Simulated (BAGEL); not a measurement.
# AlHBrClO (SMILES [OH][Al]([Cl])[Br]) at HF/def2-SVP (density fitting with qzvpp-jkfit)

Aim: the vertical ionisation energy of AlHBrClO at HF/def2-SVP (density fitting with qzvpp-jkfit), from 2 runs. 

Program for the calculation: BAGEL 1.2.2.

4 further runs of the same task are left out: 1 for a known fault of the program, 1 that didn't finish, 2 set aside as unsound or not needed.

### Step 1. The system as given

AlHBrClO: 5 atoms, total charge 0, spin state singlet. SMILES: `[OH][Al]([Cl])[Br]`. The shape is that of a PBE0-D4/def2-TZVP optimisation. This is one conformer, not always the lowest.

Bond lengths: O1–Al2 1.678 Å, Al2–Cl3 2.071 Å, Al2–Br4 2.238 Å, O1–H5 0.956 Å. Angles: O1–Al2–Cl3 118.4°, O1–Al2–Br4 121.5°, Cl3–Al2–Br4 120.1°, Al2–O1–H5 122.9°.

### Step 2. A single-point energy at HF/def2-SVP (density fitting with qzvpp-jkfit)

Contents of input.json:

```json
{ "bagel" : [

{
  "title" : "molecule",
  "basis" : "svp",
  "df_basis" : "qzvpp-jkfit",
  "angstrom" : true,
  "geometry" : [
    { "atom" : "O", "xyz" : [    0.394000,    1.232900,    0.316200 ] },
    { "atom" : "Al", "xyz" : [    0.041000,   -0.390400,    0.081600 ] },
    { "atom" : "Cl", "xyz" : [    0.895100,   -1.778400,    1.359800 ] },
    { "atom" : "Br", "xyz" : [   -1.316100,   -1.065600,   -1.564400 ] },
    { "atom" : "H", "xyz" : [    0.036000,    1.927800,   -0.234700 ] }
  ]
},
{
  "title" : "hf"
},
{
  "title" : "print",
  "file" : "orbitals.molden",
  "orbitals" : true
}

]}
```

The run is started by

```sh
$ BAGEL_NUM_THREADS=1 BAGEL input.json > input.out
```

What it wrote:

```text
* using 1 threads per process

  ===============================================================
  ===============================================================

  *** Geometry ***

  { "atom" : "O", "xyz" : [      0.744552,      2.329843,      0.597531 ] },
  { "atom" : "Al", "xyz" : [      0.077479,     -0.737749,      0.154202 ] },
  { "atom" : "Cl", "xyz" : [      1.691494,     -3.360689,      2.569650 ] },
  { "atom" : "Br", "xyz" : [     -2.487069,     -2.013692,     -2.956288 ] },
  { "atom" : "H", "xyz" : [      0.068030,      3.643014,     -0.443519 ] },

  Number of auxiliary basis functions:      617

  Since a DF basis is specified, we compute 2- and 3-index integrals:
    o Being stored without compression. Storage requirement is 0.037 GB

  Number of basis functions:       87
  Number of electrons      :       74

    * METHOD: MOLECULE                             0.39

  *** RHF ***

  === Nuclear Repulsion ===
   361.4947462264

      * DIIS with orbital gradients will be used.

  === RHF iteration (svp) ===
      0      -3348.71936141          0.01727121           0.15
      1      -3348.82014926          0.01209368           0.14
      2      -3348.89125123          0.00079950           0.14
      3      -3348.89190658          0.00025971           0.14
      4      -3348.89196539          0.00006007           0.14
      5      -3348.89196877          0.00001403           0.15
      6      -3348.89196906          0.00000502           0.14
      7      -3348.89196909          0.00000126           0.14
      8      -3348.89196910          0.00000033           0.14
      9      -3348.89196910          0.00000010           0.14
     10      -3348.89196910          0.00000003           0.14
     11      -3348.89196910          0.00000001           0.14
     12      -3348.89196910          0.00000000           0.15
    * SCF iteration converged.

    * Permanent dipole moment:
           (    0.244439,    -0.593610,     0.392001) a.u.

    * METHOD: HF                                   2.17

    * METHOD: PRINT                                0.02

  ===============================================================
```

Wall time 2.7 s (1 thread of Arm Neoverse V1, shared host); peak memory 0.17 GiB.

### Step 3. The doublet cation, same level

Contents of calc.json:

```json
{ "bagel": [

{
  "title": "molecule",
  "basis": "svp",
  "df_basis": "qzvpp-jkfit",
  "angstrom": true,
  "geometry": [
    { "atom": "O", "xyz": [       0.394000,       1.232900,       0.316200 ] },
    { "atom": "Al", "xyz": [       0.041000,      -0.390400,       0.081600 ] },
    { "atom": "Cl", "xyz": [       0.895100,      -1.778400,       1.359800 ] },
    { "atom": "Br", "xyz": [      -1.316100,      -1.065600,      -1.564400 ] },
    { "atom": "H", "xyz": [       0.036000,       1.927800,      -0.234700 ] }
  ]
},

{ "title": "uhf", "charge": 1, "nopen": 1 },

{ "title": "print", "file": "orbitals.molden", "orbitals": true }

]}
```

The run is started by

```sh
$ BAGEL_NUM_THREADS=1 BAGEL calc.json > calc.out
```

What it wrote:

```text
* using 1 threads per process

  ===============================================================
  ===============================================================

  *** Geometry ***

  { "atom" : "O", "xyz" : [      0.744552,      2.329843,      0.597531 ] },
  { "atom" : "Al", "xyz" : [      0.077479,     -0.737749,      0.154202 ] },
  { "atom" : "Cl", "xyz" : [      1.691494,     -3.360689,      2.569650 ] },
  { "atom" : "Br", "xyz" : [     -2.487069,     -2.013692,     -2.956288 ] },
  { "atom" : "H", "xyz" : [      0.068030,      3.643014,     -0.443519 ] },

  Number of auxiliary basis functions:      617

  Since a DF basis is specified, we compute 2- and 3-index integrals:
    o Being stored without compression. Storage requirement is 0.037 GB

  Number of basis functions:       87
  Number of electrons      :       74

    * METHOD: MOLECULE                             0.38

  *** Open-shell HF ***

  === Nuclear Repulsion ===
   361.4947462264

      * DIIS with orbital gradients will be used.

  === UHF iteration (svp) ===
      0      -3348.28525409          0.03648327           0.29
      1      -3348.39214374          0.02873600           0.28
      2      -3348.44750923          0.02060872           0.28
      3      -3348.49998241          0.00114636           0.28
      4      -3348.50109251          0.00048265           0.28
      5      -3348.50142717          0.00023877           0.28
      6      -3348.50155810          0.00012092           0.28
      7      -3348.50161009          0.00007486           0.29
      8      -3348.50162929          0.00005505           0.29
      9      -3348.50164172          0.00003344           0.29
     10      -3348.50164653          0.00001346           0.28
     11      -3348.50164742          0.00000453           0.28
     12      -3348.50164762          0.00000193           0.28
     13      -3348.50164768          0.00000096           0.29
     14      -3348.50164770          0.00000051           0.29
     15      -3348.50164770          0.00000028           0.29
     16      -3348.50164770          0.00000020           0.29
     17      -3348.50164771          0.00000015           0.29
     18      -3348.50164771          0.00000011           0.28
     19      -3348.50164771          0.00000007           0.28
     20      -3348.50164771          0.00000004           0.29
     21      -3348.50164771          0.00000002           0.29
     22      -3348.50164771          0.00000001           0.29
     23      -3348.50164771          0.00000001           0.29
    * SCF iteration converged.

    * S^2 (UHF) is 0.7571

    * Permanent dipole moment:
           (    1.306734,    -0.367992,     1.720905) a.u.

    * METHOD: UHF                                  7.15

    * METHOD: PRINT                                0.02

  ===============================================================
```

It took 7.8 s on 1 thread of Arm Neoverse V1, shared host; peak memory 0.17 GiB.

### Step 4. What came out

At HF/def2-SVP (density fitting with qzvpp-jkfit):

| quantity | value |
| --- | --- |
| singlet AlHBrClO: total energy | -3348.89197 Eh |
| singlet AlHBrClO: dipole moment | 1.91 D |
| singlet AlHBrClO: HOMO energy | -11.77 eV |
| singlet AlHBrClO: LUMO energy | 2.15 eV |
| singlet AlHBrClO: HOMO–LUMO gap | 13.92 eV |
| doublet cation: total energy | -3348.50165 Eh |
| doublet cation: ⟨S²⟩ | 0.757 |
| vertical ionisation energy (to the doublet cation) | 10.621 eV |

**Reading.** Removing an electron at fixed nuclei costs 10.62 eV (245 kcal/mol). −ε(HOMO) before ionisation, 11.77 eV, is 1.15 eV above this ionisation energy.
